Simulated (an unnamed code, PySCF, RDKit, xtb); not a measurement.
# Al2H2O2: from the formula to a structure, part 2 of 2

Only the formula Al2H2O2 is given. Aim: find the structure of lowest free energy at 298.15 K, then its properties.

xtb, the unnamed code and PySCF; isolated molecules. Earlier steps stand in the parts before.

### Step 12. Density, orbitals and dipole (PBE0/def2-TZVPD)

Contents of input.yaml:

```yaml
crystal:
  periodic: [false, false, false]
  atoms:
    - symbol: Al
      position_ang: [0.400652, 0.565180, 0.616288]
    - symbol: Al
      position_ang: [-1.168871, -0.451437, -0.925927]
    - symbol: O
      position_ang: [-0.052596, -1.112297, 0.278506]
    - symbol: O
      position_ang: [-0.715730, 1.226047, -0.588036]
    - symbol: H
      position_ang: [1.424234, 1.228039, 1.621607]
    - symbol: H
      position_ang: [-2.192008, -1.114292, -1.931708]
basis:
  gaussian:
    orbitals: def2-TZVPD
output: {forces: true, orbitals: {seedname: orbitals}}
hamiltonian:
  xc: pbe0
```

On the command line:

```bash
dft run input.yaml --threads 1 --pin off --max-ram 2610MiB --events-out events.jsonl --progress --plain --runs-dir runs
```

The program printed (excerpt; [...] marks lines left out):

```text
Warning: RAYON_NUM_THREADS=1 ignored (pool sized by the plan → 1); use --threads N
Functional definition: PBE0
  name "PBE0"
[...]
1058 factors; their error is unknown
[...]
mean field -17316.35629642 eV, -636.3643564456 hartree, gradient 3.3e-6 eV, S^2 0.000000; 0 other end points of the search recorded, 0 dependent functions left out
[...]
reference -17316.35633497 eV, -636.3643578622 hartree; 22, 22 occupied and 162, 162 virtual orbitals, 1058 factors
Total energy: -17316.35633497 eV, -636.3643578622 hartree
Atom 0 at     0.400652     0.565180     0.616288 Å, force    -0.553454    -0.358508    -0.543936 eV/Å
Atom 1 at    -1.168871    -0.451437    -0.925927 Å, force     0.553552     0.358533     0.543823 eV/Å
Atom 2 at    -0.052596    -1.112297     0.278506 Å, force    -0.292609     1.032025    -0.382540 eV/Å
Atom 3 at    -0.715730     1.226047    -0.588036 Å, force     0.292723    -1.032041     0.382341 eV/Å
Atom 4 at     1.424234     1.228039     1.621607 Å, force    -0.137201    -0.088809    -0.134550 eV/Å
Atom 5 at    -2.192008    -1.114292    -1.931708 Å, force     0.136990     0.088800     0.134863 eV/Å
Dipole moment:    -0.000062    -0.000006     0.000063 e Å
```

Run time: 16 s. Hardware: 1 thread of Intel Xeon at 2.50GHz (Skylake/Cascade Lake), shared host.

### Step 13. Frequencies after a tight-binding relaxation (GFN2-xTB)

Contents of start.xyz:

```xyz
6
c418
Al     0.400652     0.565180     0.616288
Al    -1.168871    -0.451437    -0.925927
O     -0.052596    -1.112297     0.278506
O     -0.715730     1.226047    -0.588036
H      1.424234     1.228039     1.621607
H     -2.192008    -1.114292    -1.931708
```

On the command line:

```bash
xtb start.xyz --gfn 2 --ohess tight
```

The program printed (excerpt; [...] marks lines left out):

```text
* xtb version 6.7.1
[...]
          :  # basis functions                  30          :
[...]
          :  # electrons                        20          :
[...]
          :  Hamiltonian                  GFN2-xTB          :
[...]
          :  net charge                          0          :
          :  unpaired electrons                  0          :
[...]
   *** convergence criteria satisfied after 13 iterations ***
[...]
   *** GEOMETRY OPTIMIZATION CONVERGED AFTER 6 ITERATIONS ***
[...]
   *** convergence criteria satisfied after 3 iterations ***
[...]
         ::                     SUMMARY                     ::
         :::::::::::::::::::::::::::::::::::::::::::::::::::::
         :: total energy             -11.446159620472 Eh    ::
         :: gradient norm              0.000294803138 Eh/a0 ::
         :: HOMO-LUMO gap              3.311243680648 eV    ::
         ::.................................................::
         :: SCC energy               -11.506827215453 Eh    ::
         :: -> isotropic ES            0.116201171025 Eh    ::
         :: -> anisotropic ES          0.011583826889 Eh    ::
         :: -> anisotropic XC         -0.004072532681 Eh    ::
         :: -> dispersion             -0.002859983539 Eh    ::
         :: repulsion energy           0.060667594981 Eh    ::
         :: add. restraining           0.000000000000 Eh    ::
         :: total charge               0.000000000000 e     ::
         :::::::::::::::::::::::::::::::::::::::::::::::::::::
[...]
        10        2.0000           -0.4132596             -11.2454 (HOMO)
        11                         -0.2915736              -7.9341 (LUMO)
[...]
     #   Z          covCN         q      C6AA      α(0)
     1  13 Al       3.311     0.534    89.797    19.310
     2  13 Al       3.311     0.534    89.797    19.310
     3   8 O        1.466    -0.449    22.013     6.324
     4   8 O        1.466    -0.449    22.013     6.324
     5   1 H        0.890    -0.085     5.077     3.526
     6   1 H        0.890    -0.085     5.077     3.526
[...]
          | TOTAL ENERGY              -11.446159620472 Eh   |
          | TOTAL ENTHALPY            -11.418941301325 Eh   |
          | TOTAL FREE ENERGY         -11.452109358015 Eh   |
          | GRADIENT NORM               0.000294797139 Eh/α |
[...]
```

### Step 14. Electronic excitations (TD-CAM-B3LYP/def2-SVPD)

An in-house driver calls PySCF's response routines at TD-CAM-B3LYP/def2-SVPD; it has no typed input.

The program printed:

```text
coarse grid: 6664 points
cycle   1  E = -635.9717174974  dE =  3.450e-01  |g| = 1.194e+00  |ddm| = 3.301e+00
cycle   2  E = -635.4724809406  dE =  4.992e-01  |g| = 1.982e+00  |ddm| = 3.120e+00
cycle   3  E = -636.2726118610  dE = -8.001e-01  |g| = 4.531e-02  |ddm| = 1.934e+00
cycle   4  E = -636.2733869389  dE = -7.751e-04  |g| = 1.374e-02  |ddm| = 1.848e-01
cycle   5  E = -636.2734399850  dE = -5.305e-05  |g| = 2.005e-03  |ddm| = 5.687e-02
cycle   6  E = -636.2734430105  dE = -3.026e-06  |g| = 2.963e-04  |ddm| = 1.350e-02
final grid: 56944 points
cycle   7  E = -636.3766472428  dE = -5.982e-06  |g| = 6.016e-04  |ddm| = 1.962e-02
cycle   8  E = -636.3766473052  dE = -6.241e-08  |g| = 3.580e-04  |ddm| = 2.443e-03
cycle   9  E = -636.3766473200  dE = -1.485e-08  |g| = 2.232e-04  |ddm| = 4.938e-04
cycle  10  E = -636.3766473297  dE = -9.639e-09  |g| = 2.812e-05  |ddm| = 2.537e-04
cycle  11  E = -636.3766473299  dE = -2.582e-10  |g| = 4.840e-06  |ddm| = 7.860e-05
converged SCF energy = -636.3766473299

Static polarisability (au): isotropic 51.187, principal 43.111 46.221 64.230

Singlet excitations
state   eV       nm        f      main configurations
  1   6.0704    204.2   0.00000   H-1->L 0.95
  2   6.1214    202.5   0.03019   H->L 0.91
  3   6.4252    193.0   0.00000   H->L+1 0.97
  4   6.4796    191.3   0.00000   H-1->L+1 0.97
  5   6.5063    190.6   0.00000   H->L+2 0.96
  6   7.2537    170.9   0.03871   H-1->L+2 0.87
  7   7.2688    170.6   0.01067   H-2->L+1 0.74, H-1->L+3 0.09, H-3->L 0.09
  8   7.5258    164.7   0.00003   H-2->L+2 0.87, H-5->L+1 0.10

Triplet excitations (Tamm-Dancoff, eV): 5.7897 5.7931 6.0445
```

The roots found:

```csv
excited state,energy (eV),strength
1,6.070,0.0000
2,6.121,0.0302
3,6.425,0.0000
4,6.480,0.0000
5,6.506,0.0000
6,7.254,0.0387
7,7.269,0.0107
8,7.526,0.0000
```

### Step 15. NMR shieldings (GIAO PBE0/pcSseg-1)

An in-house driver calls PySCF's response routines at GIAO PBE0/pcSseg-1; it has no typed input.

The program printed:

```text
coarse grid: 6664 points
cycle   1  E = -635.9087383612  dE =  3.862e-01  |g| = 1.225e+00  |ddm| = 2.582e+00
cycle   2  E = -635.0791547876  dE =  8.296e-01  |g| = 2.301e+00  |ddm| = 2.482e+00
cycle   3  E = -636.1983219920  dE = -1.119e+00  |g| = 8.643e-02  |ddm| = 1.910e+00
cycle   4  E = -636.2001518359  dE = -1.830e-03  |g| = 2.189e-02  |ddm| = 1.184e-01
cycle   5  E = -636.2002485810  dE = -9.675e-05  |g| = 3.150e-03  |ddm| = 2.673e-02
cycle   6  E = -636.2002507539  dE = -2.173e-06  |g| = 2.393e-04  |ddm| = 3.231e-03
final grid: 56944 points
cycle   7  E = -636.2421777711  dE =  7.618e-07  |g| = 8.709e-03  |ddm| = 1.062e-02
cycle   8  E = -636.2421502241  dE =  2.755e-05  |g| = 1.512e-02  |ddm| = 1.361e-02
cycle   9  E = -636.2421907487  dE = -4.052e-05  |g| = 2.043e-04  |ddm| = 8.915e-03
cycle  10  E = -636.2421907582  dE = -9.562e-09  |g| = 3.331e-05  |ddm| = 1.938e-04
cycle  11  E = -636.2421907582  dE =  2.797e-11  |g| = 3.811e-05  |ddm| = 4.371e-05
cycle  12  E = -636.2421907584  dE = -2.628e-10  |g| = 4.252e-06  |ddm| = 2.356e-05
converged SCF energy = -636.2421907584

GIAO shielding tensors (ppm)
atom      isotropic    diamagn.    paramagn.     s11        s22        s33       span
  0 Al     405.823     795.913    -390.090    354.332    361.237    501.900    147.567
  1 Al     405.823     796.039    -390.216    354.333    361.237    501.900    147.567
  2 O      154.485     391.979    -237.494     83.315    152.049    228.090    144.775
  3 O      154.485     393.144    -238.660     83.316    152.052    228.086    144.770
  4 H       26.265      27.596      -1.331     23.048     23.333     32.414      9.367
  5 H       26.265      27.514      -1.249     23.048     23.333     32.414      9.367
```

Isotropic shieldings (absolute, not shifts):

```
atoms  shielding (ppm)
  Al1            405.8
  Al2            405.8
   O3            154.5
   O4            154.5
   H5            26.26
   H6            26.26
```

### Step 16. The cation at the same geometry (PBE0/def2-TZVPD)

Contents of input.yaml:

```yaml
crystal:
  periodic: [false, false, false]
  atoms:
    - {symbol: Al, position_ang: [0.400652, 0.565180, 0.616288]}
    - {symbol: Al, position_ang: [-1.168871, -0.451437, -0.925927]}
    - {symbol: O, position_ang: [-0.052596, -1.112297, 0.278506]}
    - {symbol: O, position_ang: [-0.715730, 1.226047, -0.588036]}
    - {symbol: H, position_ang: [1.424234, 1.228039, 1.621607]}
    - {symbol: H, position_ang: [-2.192008, -1.114292, -1.931708]}
basis:
  gaussian: {orbitals: def2-TZVPD}
magnetization: {spin_polarized: true, initial_magnetization: 1}
hamiltonian: {xc: pbe0}
total_charge: 1
```

On the command line:

```bash
dft run input.yaml --threads 1 --pin off --max-ram 2610MiB --events-out events.jsonl --progress --plain --runs-dir runs
```

The program printed:

```text
Warning: RAYON_NUM_THREADS=1 ignored (pool sized by the plan → 1); use --threads N
[... 2 set-up lines as earlier in the session ...]
  parameter a = 0.25
  parameter kappa = 0.804
  parameter beta = 0.06672455060314922
  exchange = (1 - a)*pbe_x(kappa = kappa, mu = beta*pi^2/3) + a*exact_x
  correlation = pbe_c(beta = beta)
1058 factors; their error is unknown
mean field evaluation 1: about -17276.6149 eV, gradient 9.0e1 eV
mean field evaluation 2: about -17056.7381 eV, gradient 1.8e2 eV
mean field evaluation 4: about -17303.9052 eV, gradient 1.8e1 eV
mean field evaluation 8: about -17305.8894 eV, gradient 1.9e-1 eV
mean field evaluation 16: about -17305.9322 eV, gradient 2.2e-3 eV
mean field evaluation 32: about -17305.9322 eV, gradient 6.0e-5 eV
mean field -17305.93223714 eV, -635.9812793326 hartree, gradient 2.3e-6 eV, S^2 0.768217; 4 other end points of the search recorded, 0 dependent functions left out
reference -17305.93227101 eV, -635.9812805773 hartree; 22, 21 occupied and 162, 163 virtual orbitals, 1058 factors
Total energy: -17305.93227101 eV, -635.9812805773 hartree
```

Run time: 81 s. Hardware: 1 thread of Intel Xeon at 2.50GHz (Skylake/Cascade Lake), shared host; peak memory 0.67 GiB.

Difference from the parent: 10.42 eV.

### Step 17. The anion at the same geometry (PBE0/def2-TZVPD)

input.yaml: that of step 16 with these lines changed.

```diff
@@ -11,4 +11,5 @@
   gaussian: {orbitals: def2-TZVPD}
+total_charge: -1
 magnetization: {spin_polarized: true, initial_magnetization: 1}
-hamiltonian: {xc: pbe0}
-total_charge: 1
+hamiltonian: {xc: {name: PBE0}}
+scf: {lower_state_search: "off"}
```

On the command line:

```bash
dft run input.yaml --threads 1 --pin off --max-ram 2610MiB --events-out events.jsonl --progress --plain --runs-dir runs
```

The program printed (excerpt; [...] marks lines left out):

```text
Warning: RAYON_NUM_THREADS=1 ignored (pool sized by the plan → 1); use --threads N
[... 2 set-up lines as earlier in the session ...]
[...]
1058 factors; their error is unknown
[...]
mean field -17316.10795682 eV, -636.3552301337 hartree, gradient 9.5e-6 eV, S^2 0.753227; 0 other end points of the search recorded, 0 dependent functions left out
reference -17316.10800313 eV, -636.3552318354 hartree; 23, 22 occupied and 161, 162 virtual orbitals, 1058 factors
Total energy: -17316.10800313 eV, -636.3552318354 hartree
Checks for a lower state left out: stability, starts, cluster_reference, orbital_swaps, neighbouring_geometries, increment
```

It took 17 s on 1 thread of Intel Xeon at 2.50GHz (Skylake/Cascade Lake), shared host.

Parent less the species with the added electron: -0.25 eV. The extra electron isn't bound at this geometry, so the number measures the basis, not the molecule.

### Step 18. The triplet at the same geometry (PBE0/def2-TZVPD)

Contents of input.yaml:

```yaml
crystal:
  periodic: [false, false, false]
  atoms:
    - symbol: Al
      position_ang: [0.400652, 0.565180, 0.616288]
    - symbol: Al
      position_ang: [-1.168871, -0.451437, -0.925927]
    - symbol: O
      position_ang: [-0.052596, -1.112297, 0.278506]
    - symbol: O
      position_ang: [-0.715730, 1.226047, -0.588036]
    - symbol: H
      position_ang: [1.424234, 1.228039, 1.621607]
    - symbol: H
      position_ang: [-2.192008, -1.114292, -1.931708]
basis:
  gaussian:
    orbitals: def2-TZVPD
magnetization:
  spin_polarized: true
  initial_magnetization: 2
hamiltonian:
  xc: pbe0
```

On the command line:

```bash
dft run input.yaml --threads 1 --pin off --max-ram 2610MiB --events-out events.jsonl --progress --plain --runs-dir runs
```

The program printed (excerpt; [...] marks lines left out):

```text
Warning: RAYON_NUM_THREADS=1 ignored (pool sized by the plan → 1); use --threads N
[... 7 set-up lines as earlier in the session ...]
1058 factors; their error is unknown
mean field evaluation 1: about -17295.2012 eV, gradient 6.3e1 eV
mean field evaluation 2: about -17151.2622 eV, gradient 1.6e2 eV
mean field evaluation 4: about -17308.6805 eV, gradient 1.9e1 eV
mean field evaluation 8: about -17310.8301 eV, gradient 3.0e-1 eV
mean field evaluation 16: about -17310.8737 eV, gradient 3.6e-3 eV
mean field evaluation 32: about -17310.8754 eV, gradient 7.9e-6 eV
mean field evaluation 64: about -17310.8667 eV, gradient 5.2e-1 eV
mean field -17310.87541340 eV, -636.1629377097 hartree, gradient 7.9e-6 eV, S^2 2.013971; 7 other end points of the search recorded, 0 dependent functions left out
reference -17310.87546028 eV, -636.1629394323 hartree; 23, 21 occupied and 161, 163 virtual orbitals, 1058 factors
Total energy: -17310.87546028 eV, -636.1629394323 hartree
```

Wall time 4.1 min (1 thread of Intel Xeon at 2.50GHz (Skylake/Cascade Lake), shared host); peak memory 0.69 GiB.

It lies 5.48 eV above the singlet.

### Step 19. Stability of the closed-shell solution (PBE0/def2-SVP)

Contents of run.py:

```python
from pyscf import gto, dft

mol = gto.Mole()
mol.atom = [
    ('Al', (0.400652, 0.565180, 0.616288)),
    ('Al', (-1.168871, -0.451437, -0.925927)),
    ('O', (-0.052596, -1.112297, 0.278506)),
    ('O', (-0.715730, 1.226047, -0.588036)),
    ('H', (1.424234, 1.228039, 1.621607)),
    ('H', (-2.192008, -1.114292, -1.931708)),
]
mol.verbose = 3
mol.max_memory = 1860
mol.spin = 0
mol.basis = 'def2-svp'
mol.build()

mf = dft.RKS(mol)
mf.xc = 'pbe0'
mf = mf.density_fit(auxbasis='def2-universal-jkfit')
mf.max_cycle = 100
mf.grids.level = 3
mf.kernel()
if not mf.converged:
    mf = mf.newton().run(mf.mo_coeff, mf.mo_occ)

energy = mf.e_tot
print('E(%s) = %.9f' % ('PBE0', energy))
mo_i, mo_e, stable_i, stable_e = mf.stability(internal=True, external=True, return_status=True)
print('stable: internal', stable_i, 'external', stable_e)
```

On the command line:

```bash
OMP_NUM_THREADS=1 python run.py
```

The program printed:

```text
converged SCF energy = -635.995835628606
E(PBE0) = -635.995835629
<class 'pyscf.df.df_jk.DFRKS'> wavefunction is stable in the internal stability analysis
<class 'pyscf.df.df_jk.DFRKS'> wavefunction is stable in the real -> complex stability analysis
<class 'pyscf.df.df_jk.DFRKS'> wavefunction is stable in the RHF/RKS -> UHF/UKS stability analysis
stable: internal True external True
```

### Step 20. What came out

What follows sums up all 2 parts.

```
                                                      quantity                                                                    value
                                        lowest structure found                                       [O]1[AlH][O][AlH]1 ‡, singlet, D2h
                                                 next finalist                      [OH][AlH][O][Al], singlet, 4.3 kcal/mol higher in G
                     share at equilibrium, among the finalists                                                                   99.9 %
                                                        funnel  26 starts, 17 minima at GFN2-xTB, 7 screening runs, 3 relaxed, 3 ranked
harmonic wavenumbers, lowest and highest (PBE-D3(BJ)/def2-SVP)                                                        226 and 1955 cm⁻¹
                           rotational constants, same geometry                                              0.3165, 0.1775, 0.1137 cm⁻¹
                               dipole moment (PBE0/def2-TZVPD)                                                                   0.00 D
                                 HOMO energy (PBE0/def2-TZVPD)                                                                 -8.27 eV
                                 LUMO energy (PBE0/def2-TZVPD)                                                                 -1.05 eV
                               HOMO–LUMO gap (PBE0/def2-TZVPD)                                                                  7.21 eV
                    lowest excitation (TD-CAM-B3LYP/def2-SVPD)                                                      6.07 eV (f = 0.000)
                  strongest of the states computed, same level                                                      7.25 eV (f = 0.039)
           lowest triplet excitation, same level, Tamm-Dancoff                                                                  5.79 eV
                                    vertical ionisation energy                                                                 10.42 eV
                                    vertical electron affinity                       -0.25 eV (unbound: the value depends on the basis)
                                 vertical triplet less singlet                                                                 +5.48 eV
```

What this shows: `[O]1[AlH][O][AlH]1` ‡ comes out lowest. The margin of 4.3 kcal/mol over the next finalist is beyond the usual error of the last level; it says nothing of structures that weren't ranked. HF/STO-3G, r2SCAN-D4/def2-SVP, PBE-D3(BJ)/def2-SVP and MP2/def2-TZVP already put its bonding pattern lowest among the structures in one piece; GFN2-xTB and HF/def2-TZVP favour the singlet [OH][AlH][O][Al]. The search is not exhaustive (a finite list of starts, one conformer a finalist), so a lower isomer can't be ruled out. Patterns outside the rules of the enumeration were met only by chance. The lowest isomer need not be the one that is made and kept in a bottle, which depends on barriers.

‡ marks the bonded skeleton alone, with all bonds drawn single: no Lewis structure was assigned that passes a check against the bond lengths.
